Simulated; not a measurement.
# YF3: what a guessed cell relaxes into

Where does this trial cell of YF3 go when cell and atoms are let free?

Program: an electronic-structure code. Level of theory: DFT PBE, scalar-relativistic, plane waves, PAW. These are calculated values, not measurements.

**1. The system as given**

Symmetry: P6/mmm, No. 191, hexagonal system. The conventional cell has a = 4.078 Å, b = 4.078 Å, c = 4.137 Å, α = 90.00°, β = 90.00°, γ = 120.00°. Y (site symmetry 6/mmm) has 2 F at 2.07 Å as nearest neighbours. Around F (site symmetry -6m2) lie 6 F at 2.35 Å. F (site symmetry 6/mmm) has 2 Y at 2.07 Å as nearest neighbours.

Structure file:

```
CELL_PARAMETERS angstrom
4.07829 0.00000 0.00000
-2.03914 3.53190 0.00000
0.00000 0.00000 4.13667
ATOMIC_POSITIONS crystal
Y 0.00000 0.00000 0.00000
F 0.33333 0.66667 0.50000
F 0.66667 0.33333 0.50000
F 0.00000 0.00000 0.50000
```

Recipe of the guess: random cell by space group and Wyckoff sites (P6/mmm, No. 191). Lengths come from tabulated atomic sizes and are only a guess.

**2. Probe: one point on a coarse mesh**

input.yaml

```yaml
crystal:
  lattice:
    - [4.07828537, 0.0, 0.0]
    - [-2.03914269, 3.53189874, 0.0]
    - [0.0, 0.0, 4.13667367]
  atoms:
    - { symbol: "Y", position: [0.0, 0.0, 0.0] }
    - { symbol: F, position: [0.33333333, 0.66666667, 0.5] }
    - { symbol: F, position: [0.66666667, 0.33333333, 0.5] }
    - { symbol: F, position: [0.0, 0.0, 0.5] }
basis:
  ecutwfc: 420
kpoints:
  mp_grid: { grid: [6, 6, 4] }
hamiltonian:
  xc: pbe
scf:
  occupations: { method: gaussian, width: 0.1 }
  lower_state_search: "off"
output:
  forces: true
  stress: true
  eigenvalues: true
```

Command:

```sh
$ dft run input.yaml --threads 1 --pin off --max-ram 2560MiB --backend cpu --events-out ev --progress --plain --runs-dir out
```

Log (excerpt; [...] marks lines left out):

```text
Warning: RAYON_NUM_THREADS=1 ignored (pool sized by the plan → 1); use --threads N
[...]
Pseudopotentials: kind: paw
Pseudopotential: Y, paw, valence charge 11, recommended cutoff 420 eV (normal), Y.paw
Pseudopotential: F, paw, valence charge 7, recommended cutoff 420 eV (normal), F.paw
Functional definition: PBE
[...]
Crystal: 4 atoms, lattice volume = 59.585 Å³
Basis set: ecut = 420 eV, 1177 PW (Γ), exchange–correlation on 60×60×60 points (8 copies of the dense FFT grid, shifted against one another)
Bands: 20, of which v1, the nominal top of the filled ones, is band 16 counted from 1 (15 counted from 0)
Symmetry: 24 space group operations
Space group: P6/mmm (ITA 191), of the structure as read, at distance tolerance 3.9e-5 Å
[...]
Entropy (-TS):   -0.008611 eV (-2.153 meV/atom)
Fermi energy:    6.569966 eV
[...]
--- Forces (eV/Å), atoms counted from 1 ---
  atom   1  Y     -0.00000000     0.00000000     0.00000000
  atom   2  F     -0.00000000    -0.00000000     0.00000000
  atom   3  F      0.00000000     0.00000000     0.00000000
  atom   4  F      0.00000000     0.00000000     0.00000000
[...]
--- Stress (GPa, compression-positive) ---
       24.273810       0.000000       0.000000
        0.000000      24.273810       0.000000
        0.000000       0.000000     -40.618394
  P = ⅓ Tr σ = 2.6431 GPa (26.431 kbar)
--- Band table (eV; the first three rows and the last of 21) ---
  k-point 0: bands = ["-37.4193", "-17.3754", "-17.3754", "-17.2119", "-16.8574", "-14.2889", "-13.3870", "2.0622", "2.0622", "2.1338", "3.5271", "3.5271", "3.5582", "4.6796", "5.6544", "6.5292", "6.5292", "8.5856", "8.5856", "9.8060"]
[...]
```

It took 1.6 s on 1 thread of Intel Xeon Platinum 8488C (Sapphire Rapids), shared host; peak memory 0.36 GiB.

The probe gives pressure 2.6 GPa, largest force 0.00 eV/Å, gap on this mesh none (metal). A cheap, loose relaxation comes first.

**3. Spin check on a coarse mesh**

input.yaml

```yaml
crystal:
  lattice:
    - [4.07828537, 0.0, 0.0]
    - [-2.03914269, 3.53189874, 0.0]
    - [0.0, 0.0, 4.13667367]
  atoms:
    - { symbol: "Y", position: [0.0, 0.0, 0.0] }
    - { symbol: F, position: [0.33333333, 0.66666667, 0.5], spin: 1.0 }
    - { symbol: F, position: [0.66666667, 0.33333333, 0.5], spin: 1.0 }
    - { symbol: F, position: [0.0, 0.0, 0.5], spin: 1.0 }
basis:
  ecutwfc: 420
kpoints:
  mp_grid: { grid: [6, 6, 4] }
hamiltonian:
  xc: pbe
scf:
  occupations: { method: gaussian, width: 0.1 }
  lower_state_search: "off"
output:
  forces: true
  stress: true
  eigenvalues: true
  populations: true
magnetization:
  spin_polarized: true
```

Command:

```sh
$ dft run input.yaml --threads 1 --pin off --max-ram 2560MiB --backend cpu --events-out ev --progress --plain --runs-dir out
```

Log (excerpt; [...] marks lines left out):

```text
[...]
SCF converged after 16 iterations
Magnetization: 0.0000 μB (16.0000 up, 16.0000 down)
Absolute magnetization: 0.0000 μB (∫|ρ↑−ρ↓|, with the PAW one-centre terms)
Spin contamination: 0.0000 ħ² per cell (⟨S²⟩ above its minimum at these occupations)
[...]
        0.000000      24.274074       0.000000
        0.000000       0.000000     -40.618738
  P = ⅓ Tr σ = 2.6431 GPa (26.431 kbar)
--- Band table (eV; the first three rows and the last of 42) ---
[... band rows left out ...]
[...]
--- Löwdin populations: 4 sites ---
  site symbol       q [e]    m [muB]
     0      Y      9.5415     0.0000
     1      F      7.5132     0.0000
     2      F      7.5132     0.0000
     3      F      7.3071     0.0000
  spilling = 0.003904 (of n_electrons = 32.000000)
```

Run time: 7.9 s. Hardware: 1 thread of Intel Xeon Platinum 8488C (Sapphire Rapids), shared host; peak memory 0.39 GiB.

Per atom:

```tsv
atom	Löwdin electrons
Y1	9.54
F2	7.51
F3	7.51
F4	7.31
```

The same cell is solved with trial moments on F. The largest site moment that stays is 0.00 μB and the cell's total 0.00 μB. The workflow keeps spin only above 0.25 μB on a site, so the next run goes without spin.

**4. A loose first relaxation**

input.yaml

```yaml
crystal:
  lattice:
    - [4.07828537, 0.0, 0.0]
    - [-2.03914269, 3.53189874, 0.0]
    - [0.0, 0.0, 4.13667367]
  atoms:
    - { symbol: "Y", position: [0.0, 0.0, 0.0] }
    - { symbol: F, position: [0.33333333, 0.66666667, 0.5] }
    - { symbol: F, position: [0.66666667, 0.33333333, 0.5] }
    - { symbol: F, position: [0.0, 0.0, 0.5] }
basis:
  ecutwfc: 420
kpoints:
  mp_grid: { grid: [6, 6, 4] }
hamiltonian:
  xc: pbe
scf:
  occupations: { method: gaussian, width: 0.1 }
  lower_state_search: "off"
output:
  forces: true
  stress: true
  eigenvalues: true
relax:
  adjacent_minimum: "off"
  f_tol: 0.04
  max_steps: 70
  cell: { stress_tol: 0.4 }
```

Command:

```sh
$ dft run input.yaml --threads 1 --pin off --max-ram 2560MiB --backend cpu --events-out ev --progress --plain --runs-dir out
```

Log:

```text
Warning: RAYON_NUM_THREADS=1 ignored (pool sized by the plan → 1); use --threads N
Engine: dft, x86_64-unknown-linux-gnu
[... 4 set-up lines as earlier in the session ...]
  parameter kappa = 0.804
  parameter beta = 0.06672455060314922
  exchange = pbe_x(kappa = kappa, mu = beta*pi^2/3)
  correlation = pbe_c(beta = beta)
Crystal: 4 atoms, lattice volume = 59.585 Å³
Basis set: ecut = 420 eV, 1177 PW (Γ), exchange–correlation on 60×60×60 points (8 copies of the dense FFT grid, shifted against one another)
Bands: 20, of which v1, the nominal top of the filled ones, is band 16 counted from 1 (15 counted from 0)
[... 2 set-up lines as earlier in the session ...]
k-points: 21 of 144
Non-local potential: Y, projectors of the file, l = 0: 3, l = 1: 2, l = 2: 2, l = 3: 1
Non-local potential: F, projectors of the file, l = 0: 2, l = 1: 2, l = 2: 1
PAW form: soft (Blöchl's): semilocal exchange-correlation on the pseudo side does not see the compensation charge
PAW one-centre angular grid: Y, 590 points (default); XC on 64 Gauss nodes
PAW one-centre angular grid: F, 110 points (default); XC on 64 Gauss nodes
Initial density: superposition of atomic densities (neutral atoms: chi_scale 0, normalization atom), corrected by the library's trained network
Initial wavefunctions: pseudopotential atomic-orbital guess
Functional: x = pbe(κ = 0.804, μ = 0.2195149727645171), c = pbe(β = 0.06672455060314922)
SCF iter   1: F=—  HF=-6274.142493 eV  |F-HF|=—  |Δ(HF+E_count)|=         —  Δρ=3.69e-3  dr2=5.23e-3  ethr=1.77e-3  ⟨swp⟩=5.7  Hψ=1793  notcnv=0
preconditioner: auto → LDOS  [insulator: Δε(μ)=0.384 eV  Ē_g=13.328 eV  σ=0.100 eV  W_gap=0.53  n_scr=20 (ndim 8)  ℏωp=26.3 eV  f_vac=0.041  D(μ)=1.71/eV (n_scr^D=8)  ε∞_Penn≈4.9  β→1.0]
SCF iter   2: F=—  HF=-6274.145576 eV  |F-HF|=—  |Δ(HF+E_count)|=   3.08e-3  Δρ=1.95e-3  dr2=1.98e-3  ethr=1.63e-5  ⟨swp⟩=2.0  Hψ=888  notcnv=0
SCF iter   3: F=—  HF=-6274.145392 eV  |F-HF|=—  |Δ(HF+E_count)|=   1.84e-4  Δρ=7.08e-4  dr2=1.99e-4  ethr=6.20e-6  ⟨swp⟩=2.1  Hψ=651  notcnv=0
SCF iter   4: F=—  HF=-6274.145405 eV  |F-HF|=—  |Δ(HF+E_count)|=   1.27e-5  Δρ=3.22e-4  dr2=5.43e-5  ethr=6.23e-7  ⟨swp⟩=2.0  Hψ=650  notcnv=0
SCF iter   5: F=—  HF=-6274.144738 eV  |F-HF|=—  |Δ(HF+E_count)|=   6.67e-4  Δρ=1.19e-4  dr2=7.19e-6  ethr=1.70e-7  ⟨swp⟩=2.9  Hψ=776  notcnv=0
SCF iter   6: F=—  HF=-6274.144738 eV  |F-HF|=—  |Δ(HF+E_count)|=   1.34e-7  Δρ=2.27e-5  dr2=2.83e-7  ethr=2.25e-8  ⟨swp⟩=2.1  Hψ=533  notcnv=0
SCF iter   7: F=-6274.144738 eV  HF=-6274.144738 eV  |F-HF|=1.88e-9  |Δ(HF+E_count)|=   2.65e-8  Δρ=2.69e-6  dr2=4.39e-9  ethr=3.13e-10  ⟨swp⟩=4.9  Hψ=1786  notcnv=0
SCF 1 converged in 7 iterations: F = -6274.144738 eV  dr2 = 4.39e-9
relax step   1: F+E_penalty+E_count = -6274.14473780 eV  Δ(F+E_penalty+E_count) = +0.000e0 eV  max|allowed force component| = 1.066e-18 eV/Å  Δτ_max = 0.0000 Å  P = +2.643 GPa  Ω = 59.585 Å³  (7 SCF iters, dr2 threshold 1.00e-7 eV, accepted)
Crystal: 4 atoms, lattice volume = 61.416 Å³
Basis set: ecut = 420 eV, 1171 PW (Γ), exchange–correlation on 60×60×60 points (8 copies of the dense FFT grid, shifted against one another)
Initial density: handed on by an earlier stage of this run
Initial wavefunctions: those handed on with the density
iter 1 solved again at ethr=6.14e-4 eV; its pass at ethr=3.10e-3 eV (dr2=1.96e-1 eV) is discarded
SCF iter   1: F=—  HF=-6275.258788 eV  |F-HF|=—  |Δ(HF+E_count)|=         —  Δρ=1.87e-2  dr2=1.97e-1  ethr=6.14e-4  ⟨swp⟩=1.0  Hψ=2767  notcnv=0
preconditioner: auto → Resta (q_TF=auto, 2.447 Å⁻¹)  ε∞=4.3  [insulator: Δε(μ)=0.771 eV  Ē_g=14.256 eV  σ=0.100 eV  W_gap=1.00  n_scr=20 (ndim 8)  ℏωp=26.0 eV  f_vac=0.063  D(μ)=0.00/eV (n_scr^D=0)  ε∞_Penn≈4.3]
SCF iter   2: F=—  HF=-6275.217239 eV  |F-HF|=—  |Δ(HF+E_count)|=   4.15e-2  Δρ=8.62e-3  dr2=1.87e-2  ethr=6.14e-4  ⟨swp⟩=2.0  Hψ=698  notcnv=0
SCF iter   3: F=—  HF=-6275.213520 eV  |F-HF|=—  |Δ(HF+E_count)|=   3.72e-3  Δρ=3.19e-3  dr2=6.18e-3  ethr=5.85e-5  ⟨swp⟩=2.0  Hψ=570  notcnv=0
SCF iter   4: F=—  HF=-6275.212475 eV  |F-HF|=—  |Δ(HF+E_count)|=   1.05e-3  Δρ=2.01e-3  dr2=1.59e-3  ethr=1.93e-5  ⟨swp⟩=2.0  Hψ=628  notcnv=0
SCF iter   5: F=—  HF=-6275.212117 eV  |F-HF|=—  |Δ(HF+E_count)|=   3.58e-4  Δρ=4.25e-4  dr2=6.04e-5  ethr=4.98e-6  ⟨swp⟩=2.1  Hψ=654  notcnv=0
SCF iter   6: F=—  HF=-6275.211469 eV  |F-HF|=—  |Δ(HF+E_count)|=   6.48e-4  Δρ=6.65e-5  dr2=5.24e-6  ethr=1.89e-7  ⟨swp⟩=2.1  Hψ=716  notcnv=0
SCF iter   7: F=-6275.211470 eV  HF=-6275.211470 eV  |F-HF|=7.94e-8  |Δ(HF+E_count)|=   8.00e-7  Δρ=9.99e-6  dr2=4.77e-8  ethr=1.25e-9  ⟨swp⟩=4.0  Hψ=2107  notcnv=0
SCF 2 converged in 7 iterations: F = -6275.211470 eV  dr2 = 4.77e-8
relax step   2: F+E_penalty+E_count = -6275.21146959 eV  Δ(F+E_penalty+E_count) = -1.067e0 eV  max|allowed force component| = 1.084e-18 eV/Å  Δτ_max = 0.0000 Å  P = +4.182 GPa  Ω = 61.416 Å³  energy of the carried Pulay correction = -1.013e-2 eV  (7 SCF iters, dr2 threshold 4.00e-7 eV, accepted)
Crystal: 4 atoms, lattice volume = 64.853 Å³
Basis set: ecut = 420 eV, 1279 PW (Γ), exchange–correlation on 60×60×60 points (8 copies of the dense FFT grid, shifted against one another)
iter 1 solved again at ethr=2.14e-4 eV; its pass at ethr=3.10e-3 eV (dr2=6.84e-2 eV) is discarded
SCF iter   1: F=—  HF=-6275.442861 eV  |F-HF|=—  |Δ(HF+E_count)|=         —  Δρ=1.12e-2  dr2=6.86e-2  ethr=2.14e-4  ⟨swp⟩=1.0  Hψ=2614  notcnv=0
preconditioner: auto → Resta (q_TF=auto, 2.425 Å⁻¹)  ε∞=4.1  [insulator: Δε(μ)=1.305 eV  Ē_g=14.442 eV  σ=0.100 eV  W_gap=1.00  n_scr=20 (ndim 8)  ℏωp=25.3 eV  f_vac=0.113  D(μ)=0.00/eV (n_scr^D=0)  ε∞_Penn≈4.1]
SCF iter   2: F=—  HF=-6275.429016 eV  |F-HF|=—  |Δ(HF+E_count)|=   1.38e-2  Δρ=5.78e-3  dr2=1.07e-2  ethr=2.14e-4  ⟨swp⟩=2.0  Hψ=639  notcnv=0
SCF iter   3: F=—  HF=-6275.427122 eV  |F-HF|=—  |Δ(HF+E_count)|=   1.89e-3  Δρ=2.34e-3  dr2=3.91e-3  ethr=3.35e-5  ⟨swp⟩=2.0  Hψ=714  notcnv=0
SCF iter   4: F=—  HF=-6275.426725 eV  |F-HF|=—  |Δ(HF+E_count)|=   3.98e-4  Δρ=1.40e-3  dr2=1.01e-3  ethr=1.22e-5  ⟨swp⟩=2.4  Hψ=637  notcnv=0
SCF iter   5: F=—  HF=-6275.426655 eV  |F-HF|=—  |Δ(HF+E_count)|=   6.98e-5  Δρ=3.16e-4  dr2=1.09e-4  ethr=3.15e-6  ⟨swp⟩=2.7  Hψ=760  notcnv=0
SCF iter   6: F=—  HF=-6275.425942 eV  |F-HF|=—  |Δ(HF+E_count)|=   7.13e-4  Δρ=8.45e-5  dr2=7.25e-6  ethr=3.41e-7  ⟨swp⟩=2.7  Hψ=787  notcnv=0
SCF iter   7: F=-6275.425948 eV  HF=-6275.425948 eV  |F-HF|=1.42e-7  |Δ(HF+E_count)|=   5.43e-6  Δρ=1.83e-5  dr2=3.30e-7  ethr=1.25e-9  ⟨swp⟩=4.2  Hψ=2268  notcnv=0
SCF 3 converged in 7 iterations: F = -6275.425948 eV  dr2 = 3.30e-7
relax step   3: F+E_penalty+E_count = -6275.42594783 eV  Δ(F+E_penalty+E_count) = -2.145e-1 eV  max|allowed force component| = 4.265e-18 eV/Å  Δτ_max = 0.0000 Å  P = +3.244 GPa  Ω = 64.853 Å³  energy of the carried Pulay correction = -2.462e-2 eV  (7 SCF iters, dr2 threshold 4.00e-7 eV, accepted)
[... from here on, the SCF cycles and remarks between the steps are left out ...]
relax step   4: F+E_penalty+E_count = -6275.44099844 eV  Δ(F+E_penalty+E_count) = -1.505e-2 eV  max|allowed force component| = 1.735e-18 eV/Å  Δτ_max = 0.0000 Å  P = -0.190 GPa  Ω = 66.556 Å³  energy of the carried Pulay correction = -3.014e-2 eV  (7 SCF iters, dr2 threshold 4.00e-7 eV, accepted)
relax step   5: F+E_penalty+E_count = -6275.44132942 eV  Δ(F+E_penalty+E_count) = -3.310e-4 eV  max|allowed force component| = 6.288e-18 eV/Å  Δτ_max = 0.0000 Å  P = -0.007 GPa  Ω = 66.483 Å³  energy of the carried Pulay correction = -2.993e-2 eV  (4 SCF iters, dr2 threshold 4.00e-7 eV, accepted)
relax step   6: F+E_penalty+E_count = -6275.56786657 eV  Δ(F+E_penalty+E_count) = -1.265e-1 eV  max|allowed force component| = 6.505e-18 eV/Å  Δτ_max = 0.0000 Å  P = +2.735 GPa  Ω = 66.483 Å³  stress off target by 3.81e0 GPa  SCF on the basis re-selected at this cell (its energy is not comparable with the rows above)  (8 SCF iters)
relax step   7: F+E_penalty+E_count = -6275.59428758 eV  Δ(F+E_penalty+E_count) = -2.642e-2 eV  max|allowed force component| = 4.120e-18 eV/Å  Δτ_max = 0.0000 Å  P = +0.694 GPa  Ω = 69.118 Å³  energy of the carried Pulay correction = -9.136e-3 eV  (7 SCF iters, dr2 threshold 4.00e-7 eV, accepted)
relax step   8: F+E_penalty+E_count = -6275.59306526 eV  Δ(F+E_penalty+E_count) = +1.222e-3 eV  max|allowed force component| = 3.831e-18 eV/Å  Δτ_max = 0.0000 Å  P = -0.084 GPa  Ω = 70.092 Å³  energy of the carried Pulay correction = -1.240e-2 eV  (6 SCF iters, dr2 threshold 4.00e-7 eV, accepted)
relax step   9: F+E_penalty+E_count = -6275.61140681 eV  Δ(F+E_penalty+E_count) = -1.834e-2 eV  max|allowed force component| = 6.867e-18 eV/Å  Δτ_max = 0.0000 Å  P = +0.408 GPa  Ω = 70.092 Å³  stress off target by 4.68e-1 GPa  SCF on the basis re-selected at this cell (its energy is not comparable with the rows above)  (7 SCF iters)
relax step  10: F+E_penalty+E_count = -6275.61056100 eV  Δ(F+E_penalty+E_count) = +8.458e-4 eV  max|allowed force component| = 3.325e-18 eV/Å  Δτ_max = 0.0000 Å  P = +0.072 GPa  Ω = 70.597 Å³  energy of the carried Pulay correction = -1.669e-3 eV  (6 SCF iters, dr2 threshold 4.00e-7 eV, accepted)
iter 1 solved again at ethr=3.30e-8 eV; its pass at ethr=3.10e-3 eV (dr2=1.06e-5 eV) is discarded
SCF iter   1: F=—  HF=-6275.612410 eV  |F-HF|=—  |Δ(HF+E_count)|=         —  Δρ=7.98e-5  dr2=6.05e-7  ethr=3.30e-8  ⟨swp⟩=3.5  Hψ=3092  notcnv=0
preconditioner: auto → Resta (q_TF=auto, 2.391 Å⁻¹)  ε∞=4.2  [insulator: Δε(μ)=1.060 eV  Ē_g=13.146 eV  σ=0.100 eV  W_gap=1.00  n_scr=20 (ndim 8)  ℏωp=23.6 eV  f_vac=0.117  D(μ)=0.00/eV (n_scr^D=0)  ε∞_Penn≈4.2]
SCF iter   2: F=—  HF=-6275.612160 eV  |F-HF|=—  |Δ(HF+E_count)|=   2.50e-4  Δρ=3.58e-5  dr2=2.50e-7  ethr=1.89e-9  ⟨swp⟩=3.0  Hψ=861  notcnv=0
SCF iter   3: F=—  HF=-6275.612167 eV  |F-HF|=—  |Δ(HF+E_count)|=   6.72e-6  Δρ=1.76e-5  dr2=4.58e-8  ethr=7.81e-10  ⟨swp⟩=2.0  Hψ=518  notcnv=0
SCF iter   4: F=—  HF=-6275.612168 eV  |F-HF|=—  |Δ(HF+E_count)|=   1.71e-6  Δρ=4.76e-6  dr2=1.45e-8  ethr=1.43e-10  ⟨swp⟩=2.0  Hψ=651  notcnv=0
SCF iter   5: F=-6275.612168 eV  HF=-6275.612168 eV  |F-HF|=5.97e-9  |Δ(HF+E_count)|=   2.28e-9  Δρ=1.42e-6  dr2=2.05e-9  ethr=8.00e-12  ⟨swp⟩=3.0  Hψ=1623  notcnv=0
SCF 11 converged in 5 iterations: F = -6275.612168 eV  dr2 = 2.05e-9
relax step  11: F+E_penalty+E_count = -6275.61216842 eV  Δ(F+E_penalty+E_count) = -1.607e-3 eV  max|allowed force component| = 3.469e-18 eV/Å  Δτ_max = 0.0000 Å  P = +0.090 GPa  Ω = 70.597 Å³  stress off target by 1.07e-1 GPa  SCF on the basis re-selected at this cell (its energy is not comparable with the rows above)  (5 SCF iters)
basis re-selected at this cell: Δ(F+E_penalty+E_count) = -1.607e-3 eV, ΔP = +0.018 GPa vs the last step (what re-selecting the basis moved, of the pressure what is left beyond the Pulay correction that the steps carried, after the strain that the cell walked since its last selection, with what the two solves' SCF thresholds leave and, on support functions, any second-order correction that the steps lacked; it is no measure of the basis error at this ecutwfc). This SCF's stress stands 1.07e-1 GPa from its target on what of the cell is left free (relax.cell.stress_tol is 4.00e-1 GPa) and its largest allowed force component is 3.47e-18 eV/Å (relax.f_tol is 4.00e-2 eV/Å): within both
SCF converged after 5 iterations
Free energy (F): -6275.612168 eV
Harris-Foulkes:  -6275.612168 eV  (|F-HF|=5.97e-9)
Internal energy: -6275.612168 eV  (E = F + TS)
E sigma→0 (E₀):  -6275.612168 eV
Fermi energy:    4.524345 eV
--- Per-component energies (eV) ---
  E_band       = -274.521387
  E_kinetic    = 919.025549
  E_local      = -2691.768496  (includes V_loc(G=0)·N_el)
  E_nonlocal   = 269.414797
  E_hartree    = 991.605204
  E_xc         = -411.573930
  E_vxc        = -504.123036  (∫ρ·V_xc dr)
  E_paw        = -3426.074913  (= ΣΔE_a)
  E_vpaw       = -250.288102  (= ΣTr[D̂ρ^β])
  E_aug_tail   = 0.006200  (compensation charges beyond the density's cutoff)
  E_ewald      = -1926.246579
  E_smearing   = -0.000000  (= −TS)
  E_closure    = -0.000000  (closes the sum)
  Σ components = -6275.612168   (vs F -6275.612168, Δ=0.00e0)
--- Forces (eV/Å), atoms counted from 1 ---
  atom   1  Y      0.00000000     0.00000000     0.00000000
  atom   2  F     -0.00000000    -0.00000000     0.00000000
  atom   3  F      0.00000000     0.00000000     0.00000000
  atom   4  F     -0.00000000    -0.00000000     0.00000000
  max |Σ_I F_I| component: 2.89e-19 eV/Å
--- Stress (GPa, compression-positive) ---
        0.106664       0.000000       0.000000
        0.000000       0.106664       0.000000
        0.000000       0.000000       0.056018
  P = ⅓ Tr σ = 0.0898 GPa (0.898 kbar)
--- Band table (eV; the first three rows and the last of 21) ---
  k-point 0: bands = ["-39.4838", "-20.3581", "-19.7151", "-19.3736", "-19.3736", "-15.8361", "-15.3093", "-1.1874", "-1.1874", "-0.4038", "2.0967", "2.0967", "2.2929", "3.0258", "3.8312", "3.8312", "5.0478", "7.0481", "7.0481", "7.5725"]
  k-point 1: bands = ["-39.4671", "-22.0700", "-19.3606", "-19.3606", "-17.3726", "-15.8217", "-15.3037", "-2.2070", "-1.5187", "-1.5187", "1.6404", "2.2022", "2.2022", "2.8906", "3.8444", "3.8444", "6.1956", "6.8558", "6.8558", "8.4537"]
  k-point 2: bands = ["-39.4503", "-22.7945", "-19.3475", "-19.3475", "-15.9383", "-15.7421", "-15.2981", "-3.9136", "-1.8146", "-1.8146", "1.1951", "2.3165", "2.3165", "2.7623", "3.8571", "3.8571", "6.6553", "6.6553", "7.3049", "9.3959"]
  k-point 20: bands = ["-39.4492", "-22.7835", "-19.3630", "-19.3630", "-15.8595", "-15.5852", "-15.5852", "-3.9056", "-1.8107", "-1.8107", "2.0106", "2.0591", "2.0591", "3.1958", "3.1958", "3.9881", "7.3206", "7.3206", "8.2918", "9.2102"]
--- Relaxed structure (8 steps of the walk, 8 accepted, 3 SCFs on fresh bases) ---
  F+E_penalty+E_count = -6275.61216842 eV   max|allowed force component| = 3.469e-18 eV/Å   (the final SCF, on the basis selected at the relaxed cell)
  cell:  # Å, volume = 70.5967 Å³
    - [4.569029319006564, 3.234116935194316e-9, 0.0]
    - [-2.284514662304109, 3.9568954592785404, 0.0]
    - [0.0, 0.0, 3.9048646266292852]
  atoms:
    - { symbol: Y, position: [9.52477714619315e-35, 1.2759072322778885e-34, 0.0] }
    - { symbol: F, position: [0.33333333333333337, 0.6666666666666665, 0.5] }
    - { symbol: F, position: [0.6666666666666667, 0.3333333333333333, 0.5] }
    - { symbol: F, position: [-1.0344804334886574e-34, -1.867354483997945e-35, 0.5] }
```

Wall time 19 s (1 thread of Intel Xeon Platinum 8488C (Sapphire Rapids), shared host); peak memory 0.4 GiB.

Step by step:

```
step  E - E(step 1) (eV/cell)  largest force component (eV/Å)  pressure (GPa)  volume (Å³)
   1                   0.0000                          0.0000            2.64        59.59
   2                  -1.0667                          0.0000            4.18        61.42
   3                  -1.2812                          0.0000            3.24        64.85
   4                  -1.2963                          0.0000           -0.19        66.56
   5                  -1.2966                          0.0000           -0.01        66.48
   6                  -1.4231                          0.0000            2.74        66.48
   7                  -1.4496                          0.0000            0.69        69.12
   8                  -1.4483                          0.0000           -0.08        70.09
   9                  -1.4667                          0.0000            0.41        70.09
  10                  -1.4658                          0.0000            0.07        70.60
  11                  -1.4674                          0.0000            0.09        70.60
```

Step 1 is the start. Steps 6, 9, 11 each repeat the geometry before them on a plane-wave basis chosen anew, so the energy can jump there without any move. The walk judges its steps with a correction for the finite basis (Pulay term) that this column leaves out, so accepted steps can climb here and lower ones be refused.

|  | before | after | change |
| --- | --- | --- | --- |
| a (Å) | 4.078 | 4.569 | +12.0 % |
| b (Å) | 4.078 | 4.569 | +12.0 % |
| c (Å) | 4.137 | 3.905 | -5.6 % |
| volume (Å³/atom) | 14.90 | 17.65 | +18.5 % |
| shortest distance (Å) | 2.068 | 1.952 | -5.6 % |
| space group (0.01 Å) | P6/mmm | P6/mmm | same |


Forces and stress were held to the start's 24 operations: a distortion of lower symmetry was not tested.

(Part 1 of 2 ends here.)
